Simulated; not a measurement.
# InCu2: what a guessed cell relaxes into

Aim: relax a trial structure of InCu2 and see where it ends.

Computed with an electronic-structure code (DFT PBE, scalar-relativistic, plane waves, PAW, unless a step's input says otherwise).

## (1) Starting point

Symmetry: P4mm, No. 99, tetragonal system. Conventional cell: a = 3.388 Å, b = 3.388 Å, c = 4.573 Å, α = 90.00°, β = 90.00°, γ = 90.00°. Around In (site symmetry 4mm) lie 4 Cu at 2.17 Å. Around Cu (site symmetry 2mm) lie 2 In at 2.17 Å and 4 Cu at 2.40 Å.

Coordinates:

```
CELL_PARAMETERS angstrom
3.38837 0.00000 0.00000
0.00000 3.38837 0.00000
0.00000 0.00000 4.57344
ATOMIC_POSITIONS crystal
In 0.00000 0.00000 0.46114
Cu 0.00000 0.50000 0.75858
Cu 0.50000 0.00000 0.75858
```

A structure generator made this guess: random cell by space group and Wyckoff sites (P4mm, No. 99). The dimensions are guesses.

## (2) A first look at the guess

File input.yaml:

```yaml
crystal:
  lattice:
    - [3.38837426, 0.0, 0.0]
    - [0.0, 3.38837426, 0.0]
    - [0.0, 0.0, 4.57343726]
  atoms:
    - { symbol: In, position: [0.0, 0.0, 0.46113615] }
    - { symbol: Cu, position: [0.0, 0.5, 0.75858483] }
    - { symbol: Cu, position: [0.5, 0.0, 0.75858483] }
basis:
  ecutwfc: 420
kpoints:
  mp_grid: { grid: [6, 6, 4] }
hamiltonian:
  xc: pbe
scf:
  occupations: { method: gaussian, width: 0.1 }
  lower_state_search: "off"
output:
  forces: true
  stress: true
  eigenvalues: true
```

The run is started by

```sh
dft run input.yaml --threads 1 --pin off --max-ram 2560MiB --backend cpu --events-out ev --progress --plain --runs-dir out
```

What it wrote, shortened:

```text
[...]
SCF converged after 7 iterations
Free energy (F): -18843.626393 eV
[...]
E sigma→0 (E₀):  -18843.624201 eV
Entropy (-TS):   -0.004383 eV (-1.461 meV/atom)
Fermi energy:    12.432823 eV
[...]
--- Forces (eV/Å), atoms counted from 1 ---
  atom   1  In    -0.00000000     0.00000000   -12.09196821
  atom   2  Cu     0.00000000     0.00000000     6.04594011
  atom   3  Cu    -0.00000000     0.00000000     6.04594011
[...]
--- Stress (GPa, compression-positive) ---
       42.381203       0.000000      -0.000000
        0.000000      42.381203       0.000000
       -0.000000       0.000000      42.310184
  P = ⅓ Tr σ = 42.3575 GPa (423.575 kbar)
--- Band table (eV; the first three rows and the last of 30) ---
[...]
```

It took 4.1 s on 1 thread of Intel Xeon at 2.70GHz, shared host; peak memory 0.34 GiB.

The probe gives pressure 42.4 GPa, largest force 12.09 eV/Å, gap on this mesh none (metal). A cheap, loose relaxation comes first.

## (3) Rough relaxation on the coarse mesh

Changes to input.yaml since step 2:

```diff
@@ -22 +22,6 @@
   eigenvalues: true
+relax:
+  adjacent_minimum: "off"
+  f_tol: 0.04
+  max_steps: 70
+  cell: { stress_tol: 0.4 }
```

The run is started by

```sh
dft run input.yaml --threads 1 --pin off --max-ram 2560MiB --backend cpu --events-out ev --progress --plain --runs-dir out
```

What it wrote:

```text
Warning: RAYON_NUM_THREADS=1 ignored (pool sized by the plan → 1); use --threads N
Engine: dft, x86_64-unknown-linux-gnu
Pseudopotentials: kind: paw
Pseudopotential: In, paw, valence charge 13, recommended cutoff 420 eV (normal), In.paw
Pseudopotential: Cu, paw, valence charge 19, recommended cutoff 420 eV (normal), Cu.paw
Functional definition: PBE
  parameter kappa = 0.804
  parameter beta = 0.06672455060314922
  exchange = pbe_x(kappa = kappa, mu = beta*pi^2/3)
  correlation = pbe_c(beta = beta)
Crystal: 3 atoms, lattice volume = 52.508 Å³
Basis set: ecut = 420 eV, 1043 PW (Γ), exchange–correlation on 48×48×64 points (8 copies of the dense FFT grid, shifted against one another)
Bands: 31, of which v1, the nominal top of the filled ones, is band 26 counted from 1 (25 counted from 0)
Symmetry: 8 space group operations
Space group: P4mm (ITA 99), of the structure as read, at distance tolerance 3.7e-5 Å
k-points: 30 of 144 (time reversal used)
Non-local potential: In, projectors of the file, l = 0: 2, l = 1: 2, l = 2: 2, l = 3: 2
Non-local potential: Cu, projectors of the file, l = 0: 3, l = 1: 2, l = 2: 3, l = 3: 1
PAW form: soft (Blöchl's): semilocal exchange-correlation on the pseudo side does not see the compensation charge
PAW one-centre angular grid: In, 590 points (default); XC on 64 Gauss nodes
PAW one-centre angular grid: Cu, 590 points (default); XC on 64 Gauss nodes
Initial density: superposition of atomic densities (neutral atoms: chi_scale 0, normalization atom), corrected by the library's trained network
Initial wavefunctions: pseudopotential atomic-orbital guess
Functional: x = pbe(κ = 0.804, μ = 0.2195149727645171), c = pbe(β = 0.06672455060314922)
SCF iter   1: F=—  HF=-18843.626662 eV  |F-HF|=—  |Δ(HF+E_count)|=         —  Δρ=2.90e-3  dr2=3.98e-3  ethr=1.77e-3  ⟨swp⟩=5.8  Hψ=3588  notcnv=0
preconditioner: auto → LDOS  [metal: Δε(μ)=0.085 eV  Ē_g=12.344 eV  σ=0.100 eV  W_gap=0.45  n_scr=18 (ndim 8)  ℏωp=30.3 eV  f_vac=0.077  D(μ)=0.86/eV (n_scr^D=2)  β→1.0]
SCF iter   2: F=—  HF=-18843.626685 eV  |F-HF|=—  |Δ(HF+E_count)|=   2.36e-5  Δρ=2.14e-3  dr2=1.37e-3  ethr=7.81e-6  ⟨swp⟩=2.0  Hψ=1705  notcnv=0
SCF iter   3: F=—  HF=-18843.627538 eV  |F-HF|=—  |Δ(HF+E_count)|=   8.52e-4  Δρ=3.95e-3  dr2=4.58e-3  ethr=2.68e-6  ⟨swp⟩=2.0  Hψ=1668  notcnv=0  recentre
SCF iter   4: F=—  HF=-18843.626399 eV  |F-HF|=—  |Δ(HF+E_count)|=   1.14e-3  Δρ=2.08e-4  dr2=1.84e-5  ethr=2.68e-6  ⟨swp⟩=2.0  Hψ=1625  notcnv=0
SCF iter   5: F=—  HF=-18843.626392 eV  |F-HF|=—  |Δ(HF+E_count)|=   7.05e-6  Δρ=5.81e-5  dr2=1.66e-6  ethr=3.61e-8  ⟨swp⟩=2.0  Hψ=1418  notcnv=0
SCF iter   6: F=—  HF=-18843.626392 eV  |F-HF|=—  |Δ(HF+E_count)|=   9.62e-7  Δρ=2.07e-5  dr2=1.74e-7  ethr=3.25e-9  ⟨swp⟩=2.0  Hψ=1407  notcnv=0
SCF iter   7: F=-18843.626393 eV  HF=-18843.626393 eV  |F-HF|=5.68e-9  |Δ(HF+E_count)|=   6.64e-8  Δρ=5.43e-6  dr2=1.73e-8  ethr=1.96e-10  ⟨swp⟩=7.2  Hψ=3851  notcnv=0
SCF 1 converged in 7 iterations: F = -18843.626393 eV  dr2 = 1.73e-8
relax step   1: F+E_penalty+E_count = -18843.62639255 eV  Δ(F+E_penalty+E_count) = +0.000e0 eV  max|allowed force component| = 1.209e1 eV/Å  Δτ_max = 0.0000 Å  P = +42.358 GPa  Ω = 52.508 Å³  (7 SCF iters, dr2 threshold 1.00e-7 eV, accepted)
Crystal: 3 atoms, lattice volume = 54.438 Å³
Basis set: ecut = 420 eV, 1051 PW (Γ), exchange–correlation on 48×48×64 points (8 copies of the dense FFT grid, shifted against one another)
Initial density: handed on by an earlier stage of this run
Initial wavefunctions: those handed on with the density
iter 1 solved again at ethr=1.57e-4 eV; its pass at ethr=3.10e-3 eV (dr2=8.01e-2 eV) is discarded
SCF iter   1: F=—  HF=-18846.363956 eV  |F-HF|=—  |Δ(HF+E_count)|=         —  Δρ=1.74e-2  dr2=8.12e-2  ethr=1.57e-4  ⟨swp⟩=1.1  Hψ=4627  notcnv=0
preconditioner: auto → LDOS  [insulator: Δε(μ)=0.248 eV  Ē_g=11.715 eV  σ=0.100 eV  W_gap=0.51  n_scr=18 (ndim 8)  ℏωp=29.8 eV  f_vac=0.058  D(μ)=0.71/eV (n_scr^D=2)  ε∞_Penn≈7.5  β→1.0]
SCF iter   2: F=—  HF=-18846.362672 eV  |F-HF|=—  |Δ(HF+E_count)|=   1.28e-3  Δρ=1.65e-2  dr2=9.19e-2  ethr=1.57e-4  ⟨swp⟩=2.1  Hψ=1803  notcnv=0
SCF iter   3: F=—  HF=-18846.346905 eV  |F-HF|=—  |Δ(HF+E_count)|=   1.58e-2  Δρ=1.10e-2  dr2=3.73e-2  ethr=1.57e-4  ⟨swp⟩=2.0  Hψ=1847  notcnv=0  defer=28
SCF iter   4: F=—  HF=-18846.338111 eV  |F-HF|=—  |Δ(HF+E_count)|=   8.79e-3  Δρ=1.45e-3  dr2=1.16e-3  ethr=7.31e-5  ⟨swp⟩=2.0  Hψ=1327  notcnv=0  defer=28
SCF iter   5: F=—  HF=-18846.337755 eV  |F-HF|=—  |Δ(HF+E_count)|=   3.56e-4  Δρ=4.92e-4  dr2=1.27e-4  ethr=2.28e-6  ⟨swp⟩=2.0  Hψ=1427  notcnv=0  defer=28
SCF iter   6: F=—  HF=-18846.337771 eV  |F-HF|=—  |Δ(HF+E_count)|=   1.64e-5  Δρ=2.73e-4  dr2=3.91e-5  ethr=2.50e-7  ⟨swp⟩=1.8  Hψ=1026  notcnv=0  defer=28
SCF iter   7: F=—  HF=-18846.337766 eV  |F-HF|=—  |Δ(HF+E_count)|=   5.23e-6  Δρ=3.66e-5  dr2=9.30e-7  ethr=7.68e-8  ⟨swp⟩=2.1  Hψ=1226  notcnv=0  defer=28
SCF iter   8: F=-18846.337767 eV  HF=-18846.337767 eV  |F-HF|=2.00e-8  |Δ(HF+E_count)|=   4.50e-7  Δρ=1.14e-5  dr2=5.93e-8  ethr=5.88e-10  ⟨swp⟩=7.5  Hψ=3957  notcnv=0
SCF 2 converged in 8 iterations: F = -18846.337767 eV  dr2 = 5.93e-8
relax step   2: F+E_penalty+E_count = -18846.33776667 eV  Δ(F+E_penalty+E_count) = -2.711e0 eV  max|allowed force component| = 5.408e0 eV/Å  Δτ_max = 0.1908 Å  P = +13.457 GPa  Ω = 54.438 Å³  energy of the carried Pulay correction = -1.395e-3 eV  (8 SCF iters, dr2 threshold 3.00e-7 eV, accepted)
Crystal: 3 atoms, lattice volume = 52.389 Å³
Basis set: ecut = 420 eV, 1019 PW (Γ), exchange–correlation on 48×48×64 points (8 copies of the dense FFT grid, shifted against one another)
iter 1 solved again at ethr=1.97e-4 eV; its pass at ethr=3.10e-3 eV (dr2=1.01e-1 eV) is discarded
SCF iter   1: F=—  HF=-18847.359031 eV  |F-HF|=—  |Δ(HF+E_count)|=         —  Δρ=1.98e-2  dr2=1.01e-1  ethr=1.97e-4  ⟨swp⟩=1.1  Hψ=4630  notcnv=0
preconditioner: auto → LDOS  [metal: Δε(μ)=0.077 eV  Ē_g=11.583 eV  σ=0.100 eV  W_gap=0.37  n_scr=18 (ndim 8)  ℏωp=30.4 eV  f_vac=0.033  D(μ)=0.99/eV (n_scr^D=6)  β→1.0]
SCF iter   2: F=—  HF=-18847.397991 eV  |F-HF|=—  |Δ(HF+E_count)|=   3.90e-2  Δρ=3.05e-2  dr2=2.86e-1  ethr=1.97e-4  ⟨swp⟩=2.4  Hψ=1881  notcnv=0  recentre
SCF iter   3: F=—  HF=-18847.339036 eV  |F-HF|=—  |Δ(HF+E_count)|=   5.90e-2  Δρ=1.12e-2  dr2=3.54e-2  ethr=1.97e-4  ⟨swp⟩=2.0  Hψ=2006  notcnv=0  defer=31
SCF iter   4: F=—  HF=-18847.331836 eV  |F-HF|=—  |Δ(HF+E_count)|=   7.20e-3  Δρ=9.71e-4  dr2=3.28e-4  ethr=6.94e-5  ⟨swp⟩=2.0  Hψ=1343  notcnv=0  defer=31
SCF iter   5: F=—  HF=-18847.331885 eV  |F-HF|=—  |Δ(HF+E_count)|=   4.92e-5  Δρ=3.49e-4  dr2=3.50e-5  ethr=6.42e-7  ⟨swp⟩=2.2  Hψ=1529  notcnv=0  defer=31
SCF iter   6: F=—  HF=-18847.331888 eV  |F-HF|=—  |Δ(HF+E_count)|=   2.38e-6  Δρ=1.21e-4  dr2=5.27e-6  ethr=6.85e-8  ⟨swp⟩=2.2  Hψ=1459  notcnv=0  defer=31
SCF iter   7: F=-18847.331888 eV  HF=-18847.331888 eV  |F-HF|=6.88e-9  |Δ(HF+E_count)|=   5.58e-8  Δρ=1.86e-5  dr2=1.44e-7  ethr=5.88e-10  ⟨swp⟩=7.1  Hψ=4725  notcnv=0
SCF 3 converged in 7 iterations: F = -18847.331888 eV  dr2 = 1.44e-7
relax step   3: F+E_penalty+E_count = -18847.33188772 eV  Δ(F+E_penalty+E_count) = -9.941e-1 eV  max|allowed force component| = 2.746e0 eV/Å  Δτ_max = 0.1913 Å  P = +5.153 GPa  Ω = 52.389 Å³  energy of the carried Pulay correction = +8.750e-5 eV  (7 SCF iters, dr2 threshold 3.00e-7 eV, accepted)
Crystal: 3 atoms, lattice volume = 51.771 Å³
iter 1 solved again at ethr=1.57e-4 eV; its pass at ethr=3.10e-3 eV (dr2=7.99e-2 eV) is discarded
SCF iter   1: F=—  HF=-18847.780701 eV  |F-HF|=—  |Δ(HF+E_count)|=         —  Δρ=1.77e-2  dr2=8.01e-2  ethr=1.57e-4  ⟨swp⟩=1.1  Hψ=4718  notcnv=0
preconditioner: auto → Resta (q_TF=auto, 2.721 Å⁻¹)  ε∞=7.9  [insulator: Δε(μ)=0.151 eV  Ē_g=11.604 eV  σ=0.100 eV  W_gap=0.69  n_scr=18 (ndim 8)  ℏωp=30.5 eV  f_vac=0.026  D(μ)=0.42/eV (n_scr^D=0)  ε∞_Penn≈7.9]
SCF iter   2: F=—  HF=-18847.761607 eV  |F-HF|=—  |Δ(HF+E_count)|=   1.91e-2  Δρ=9.51e-3  dr2=2.85e-2  ethr=1.57e-4  ⟨swp⟩=2.0  Hψ=1598  notcnv=0
SCF iter   3: F=—  HF=-18847.759394 eV  |F-HF|=—  |Δ(HF+E_count)|=   2.21e-3  Δρ=8.52e-3  dr2=2.16e-2  ethr=5.59e-5  ⟨swp⟩=3.0  Hψ=1854  notcnv=0
SCF iter   4: F=—  HF=-18847.754694 eV  |F-HF|=—  |Δ(HF+E_count)|=   4.70e-3  Δρ=1.42e-3  dr2=1.17e-3  ethr=4.25e-5  ⟨swp⟩=2.0  Hψ=1531  notcnv=0  defer=1
SCF iter   5: F=—  HF=-18847.754505 eV  |F-HF|=—  |Δ(HF+E_count)|=   1.90e-4  Δρ=3.12e-4  dr2=5.11e-5  ethr=2.29e-6  ⟨swp⟩=2.1  Hψ=1271  notcnv=0  defer=1
SCF iter   6: F=—  HF=-18847.754505 eV  |F-HF|=—  |Δ(HF+E_count)|=   2.16e-7  Δρ=1.74e-4  dr2=1.14e-5  ethr=1.00e-7  ⟨swp⟩=2.0  Hψ=1395  notcnv=0  defer=1
SCF iter   7: F=—  HF=-18847.754505 eV  |F-HF|=—  |Δ(HF+E_count)|=   1.22e-7  Δρ=2.11e-5  dr2=3.12e-7  ethr=2.23e-8  ⟨swp⟩=2.3  Hψ=1261  notcnv=0  defer=1
SCF iter   8: F=-18847.754505 eV  HF=-18847.754505 eV  |F-HF|=5.26e-8  |Δ(HF+E_count)|=   8.93e-9  Δρ=2.04e-5  dr2=1.61e-7  ethr=5.88e-10  ⟨swp⟩=6.9  Hψ=4076  notcnv=0
SCF 4 converged in 8 iterations: F = -18847.754505 eV  dr2 = 1.61e-7
relax step   4: F+E_penalty+E_count = -18847.75450482 eV  Δ(F+E_penalty+E_count) = -4.226e-1 eV  max|allowed force component| = 3.632e-1 eV/Å  Δτ_max = 0.2000 Å  P = +0.965 GPa  Ω = 51.771 Å³  energy of the carried Pulay correction = +5.466e-4 eV  (8 SCF iters, dr2 threshold 3.00e-7 eV, accepted)
Crystal: 3 atoms, lattice volume = 52.347 Å³
iter 1 solved again at ethr=1.26e-5 eV; its pass at ethr=3.10e-3 eV (dr2=6.41e-3 eV) is discarded
SCF iter   1: F=—  HF=-18847.767602 eV  |F-HF|=—  |Δ(HF+E_count)|=         —  Δρ=4.42e-3  dr2=6.45e-3  ethr=1.26e-5  ⟨swp⟩=1.9  Hψ=4853  notcnv=0
preconditioner: auto → LDOS  [metal: Δε(μ)=0.118 eV  Ē_g=11.570 eV  σ=0.100 eV  W_gap=0.46  n_scr=18 (ndim 8)  ℏωp=30.4 eV  f_vac=0.027  D(μ)=0.61/eV (n_scr^D=2)  β→1.0]
SCF iter   2: F=—  HF=-18847.772232 eV  |F-HF|=—  |Δ(HF+E_count)|=   4.63e-3  Δρ=9.64e-3  dr2=2.96e-2  ethr=1.26e-5  ⟨swp⟩=2.1  Hψ=1851  notcnv=0  recentre
preconditioner: auto → Kerker (q_TF=auto, 2.716 Å⁻¹)  [metal: Δε(μ)=0.073 eV  Ē_g=11.506 eV  σ=0.100 eV  W_gap=0.39  n_scr=18 (ndim 8)  ℏωp=30.4 eV  f_vac=0.026  D(μ)=0.50/eV (n_scr^D=0)  β→0.5]
SCF iter   3: F=—  HF=-18847.766215 eV  |F-HF|=—  |Δ(HF+E_count)|=   6.02e-3  Δρ=1.55e-3  dr2=7.47e-4  ethr=1.26e-5  ⟨swp⟩=2.0  Hψ=1734  notcnv=0  defer=2
SCF iter   4: F=—  HF=-18847.766062 eV  |F-HF|=—  |Δ(HF+E_count)|=   1.53e-4  Δρ=3.53e-4  dr2=4.56e-5  ethr=1.46e-6  ⟨swp⟩=2.6  Hψ=1712  notcnv=0  defer=2
SCF iter   5: F=—  HF=-18847.766065 eV  |F-HF|=—  |Δ(HF+E_count)|=   3.63e-6  Δρ=1.61e-4  dr2=1.12e-5  ethr=8.95e-8  ⟨swp⟩=2.7  Hψ=1630  notcnv=0  defer=2
SCF iter   6: F=—  HF=-18847.766063 eV  |F-HF|=—  |Δ(HF+E_count)|=   2.18e-6  Δρ=6.72e-5  dr2=2.35e-6  ethr=2.20e-8  ⟨swp⟩=2.0  Hψ=1232  notcnv=0  defer=2
SCF iter   7: F=-18847.766063 eV  HF=-18847.766063 eV  |F-HF|=9.20e-9  |Δ(HF+E_count)|=   1.13e-7  Δρ=1.07e-5  dr2=8.25e-8  ethr=5.88e-10  ⟨swp⟩=5.5  Hψ=4298  notcnv=0
SCF 5 converged in 7 iterations: F = -18847.766063 eV  dr2 = 8.25e-8
relax step   5: F+E_penalty+E_count = -18847.76606295 eV  Δ(F+E_penalty+E_count) = -1.156e-2 eV  max|allowed force component| = 1.547e-2 eV/Å  Δτ_max = 0.0339 Å  P = -0.038 GPa  Ω = 52.347 Å³  energy of the carried Pulay correction = +1.190e-4 eV  (7 SCF iters, dr2 threshold 3.00e-7 eV, accepted)
Basis set: ecut = 420 eV, 1019 PW (Γ), exchange–correlation on 48×48×60 points (8 copies of the dense FFT grid, shifted against one another)
Initial wavefunctions: pseudopotential atomic-orbital guess (no wavefunctions were taken with the density)
iter 1 solved again at ethr=1.26e-8 eV; its pass at ethr=3.10e-3 eV (dr2=6.40e-6 eV) is discarded
SCF iter   1: F=—  HF=-18847.765122 eV  |F-HF|=—  |Δ(HF+E_count)|=         —  Δρ=6.15e-4  dr2=4.67e-6  ethr=1.26e-8  ⟨swp⟩=3.9  Hψ=6147  notcnv=0
preconditioner: auto → Kerker (q_TF=auto, 2.716 Å⁻¹)  [metal: Δε(μ)=0.026 eV  Ē_g=11.546 eV  σ=0.100 eV  W_gap=0.15  n_scr=18 (ndim 8)  ℏωp=30.4 eV  f_vac=0.027  D(μ)=0.58/eV (n_scr^D=0)]
SCF iter   2: F=—  HF=-18847.765829 eV  |F-HF|=—  |Δ(HF+E_count)|=   7.07e-4  Δρ=3.16e-4  dr2=1.70e-6  ethr=9.16e-9  ⟨swp⟩=1.9  Hψ=1044  notcnv=0
SCF iter   3: F=—  HF=-18847.766043 eV  |F-HF|=—  |Δ(HF+E_count)|=   2.14e-4  Δρ=1.07e-4  dr2=2.81e-6  ethr=3.33e-9  ⟨swp⟩=2.0  Hψ=1597  notcnv=0  recentre
SCF iter   4: F=—  HF=-18847.766046 eV  |F-HF|=—  |Δ(HF+E_count)|=   3.74e-6  Δρ=6.00e-6  dr2=1.57e-8  ethr=3.33e-9  ⟨swp⟩=2.0  Hψ=1267  notcnv=0
SCF iter   5: F=—  HF=-18847.766046 eV  |F-HF|=—  |Δ(HF+E_count)|=   1.78e-8  Δρ=2.93e-6  dr2=5.58e-9  ethr=3.08e-11  ⟨swp⟩=2.0  Hψ=1272  notcnv=0
SCF iter   6: F=-18847.766046 eV  HF=-18847.766046 eV  |F-HF|=1.67e-10  |Δ(HF+E_count)|=   1.01e-9  Δρ=6.48e-7  dr2=2.81e-10  ethr=3.76e-12  ⟨swp⟩=2.9  Hψ=3288  notcnv=0
SCF 6 converged in 6 iterations: F = -18847.766046 eV  dr2 = 2.81e-10
relax step   6: F+E_penalty+E_count = -18847.76604646 eV  Δ(F+E_penalty+E_count) = +1.648e-5 eV  max|allowed force component| = 1.542e-2 eV/Å  Δτ_max = 0.0000 Å  P = -0.083 GPa  Ω = 52.347 Å³  stress off target by 1.57e-1 GPa  SCF on the basis re-selected at this cell (its energy is not comparable with the rows above)  (6 SCF iters)
basis re-selected at this cell: Δ(F+E_penalty+E_count) = +1.648e-5 eV, ΔP = -0.045 GPa vs the last step (what re-selecting the basis moved, of the pressure what is left beyond the Pulay correction that the steps carried, after the strain that the cell walked since its last selection, with what the two solves' SCF thresholds leave and, on support functions, any second-order correction that the steps lacked; it is no measure of the basis error at this ecutwfc). The dense FFT grid was sized anew with the basis: this SCF ran on 24×24×30 points, the steps before it on 24×24×32, so part of this shift can come from that change (see relax.cell in the input reference). This SCF's stress stands 1.57e-1 GPa from its target on what of the cell is left free (relax.cell.stress_tol is 4.00e-1 GPa) and its largest allowed force component is 1.54e-2 eV/Å (relax.f_tol is 4.00e-2 eV/Å): within both
SCF converged after 6 iterations
Free energy (F): -18847.766046 eV
Harris-Foulkes:  -18847.766046 eV  (|F-HF|=1.67e-10)
Internal energy: -18847.763128 eV  (E = F + TS)
E sigma→0 (E₀):  -18847.764587 eV
Entropy (-TS):   -0.002919 eV (-0.973 meV/atom)
Fermi energy:    12.456891 eV
--- Per-component energies (eV) ---
  E_band       = -882.875768
  E_kinetic    = 842.067342
  E_local      = -11372.651085  (includes V_loc(G=0)·N_el)
  E_nonlocal   = 1148.779707
  E_hartree    = 5019.607246
  E_xc         = -393.625509
  E_vxc        = -329.327028  (∫ρ·V_xc dr)
  E_paw        = -7482.570603  (= ΣΔE_a)
  E_vpaw       = -1210.960197  (= ΣTr[D̂ρ^β])
  E_aug_tail   = 0.000544  (compensation charges beyond the density's cutoff)
  E_ewald      = -6609.370769
  E_smearing   = -0.002919  (= −TS)
  E_closure    = -0.000000  (closes the sum)
  Σ components = -18847.766046   (vs F -18847.766046, Δ=0.00e0)
--- Forces (eV/Å), atoms counted from 1 ---
  atom   1  In    -0.00000000    -0.00000000    -0.01541811
  atom   2  Cu     0.00000000     0.00000000     0.00770809
  atom   3  Cu     0.00000000     0.00000000     0.00770809
  max |Σ_I F_I| component: 1.93e-6 eV/Å
--- Stress (GPa, compression-positive) ---
       -0.046200       0.000000      -0.000000
        0.000000      -0.046200      -0.000000
        0.000000      -0.000000      -0.156797
  P = ⅓ Tr σ = -0.0831 GPa (-0.831 kbar)
--- Band table (eV; the first three rows and the last of 30) ---
  k-point 0: bands = ["-100.2804", "-100.2631", "-57.6941", "-57.6941", "-57.6682", "-57.6512", "-57.5873", "-57.5873", "-2.2827", "-2.1457", "-2.0343", "-2.0343", "-1.9744", "3.1485", "8.1124", "8.2347", "8.3671", "9.2338", "9.2338", "9.9475", "10.1833", "10.1833", "10.6041", "11.0228", "11.0998", "13.8886", "15.4905", "15.4905", "19.5851", "20.5995", "23.0791"]
  k-point 1: bands = ["-100.2804", "-100.2631", "-57.6941", "-57.6941", "-57.6682", "-57.6512", "-57.5873", "-57.5873", "-2.2768", "-2.1108", "-2.0301", "-2.0301", "-1.9735", "3.6581", "7.3242", "8.1615", "8.3634", "9.1116", "9.1116", "9.4280", "9.9606", "10.1710", "10.1710", "10.6035", "11.0998", "16.2529", "16.2529", "17.2147", "19.7241", "20.9003", "21.1186"]
  k-point 2: bands = ["-100.2804", "-100.2632", "-57.6941", "-57.6941", "-57.6682", "-57.6512", "-57.5873", "-57.5873", "-2.2709", "-2.0760", "-2.0260", "-2.0260", "-1.9726", "5.1415", "5.2046", "8.1505", "8.3597", "8.9979", "8.9979", "9.0521", "9.9739", "10.1603", "10.1603", "10.6030", "11.0998", "17.8052", "17.8052", "18.8544", "18.8544", "19.9651", "21.2971"]
  k-point 29: bands = ["-100.2717", "-100.2717", "-57.7251", "-57.6606", "-57.6596", "-57.6596", "-57.6222", "-57.5588", "-2.1513", "-2.1481", "-2.1481", "-1.9685", "-1.9049", "7.4238", "8.4711", "8.4711", "8.7777", "9.8659", "9.8659", "9.9193", "9.9193", "10.2177", "10.3368", "10.3788", "11.6597", "11.6597", "12.5777", "12.6974", "14.8461", "14.8461", "17.3328"]
--- Relaxed structure (5 steps of the walk, 5 accepted, 1 SCFs on fresh bases) ---
  F+E_penalty+E_count = -18847.76604646 eV   max|allowed force component| = 1.542e-2 eV/Å   (the final SCF, on the basis selected at the relaxed cell)
  cell:  # Å, volume = 52.3465 Å³
    - [3.4539060263574775, 4.3567573954109334e-35, 7.667893015923242e-33]
    - [4.3567573954109334e-35, 3.4539060263574775, 0.0]
    - [1.0349691307334254e-32, 0.0, 4.388001802426544]
  atoms:
    - { symbol: In, position: [3.585615735920157e-33, -4.118046071574423e-84, 0.3264444213609687] }
    - { symbol: Cu, position: [-1.77149311127363e-33, 0.5, 0.8259306943195157] }
    - { symbol: Cu, position: [0.5, 3.1218594423732684e-68, 0.8259306943195157] }
```

Wall time 42 s (1 thread of Intel Xeon at 2.70GHz, shared host); peak memory 0.36 GiB.

Relaxation path:

| step | energy from step 1 (eV/cell) | largest force component (eV/Å) | pressure (GPa) | volume (Å³) |
| --- | --- | --- | --- | --- |
| 1 | 0.0000 | 12.0919 | 42.36 | 52.51 |
| 2 | -2.7114 | 5.4076 | 13.46 | 54.44 |
| 3 | -3.7055 | 2.7455 | 5.15 | 52.39 |
| 4 | -4.1281 | 0.3632 | 0.96 | 51.77 |
| 5 | -4.1397 | 0.0155 | -0.04 | 52.35 |
| 6 | -4.1397 | 0.0154 | -0.08 | 52.35 |

Step 1 is the start. Step 6 repeats the geometry before it on a plane-wave basis chosen anew for that cell, so its energy need not be comparable with the rows above.

|  | before | after | change |
| --- | --- | --- | --- |
| a (Å) | 3.388 | 3.454 | +1.9 % |
| b (Å) | 3.388 | 3.454 | +1.9 % |
| c (Å) | 4.573 | 4.388 | -4.1 % |
| volume (Å³/atom) | 17.50 | 17.45 | -0.3 % |
| shortest distance (Å) | 2.173 | 2.442 | +12.4 % |
| space group (0.01 Å) | P4mm | P4/mmm | changed |

Forces and stress were held to the start's 8 operations: a distortion of lower symmetry was not tested.

(Continued in part 2 of 2.)
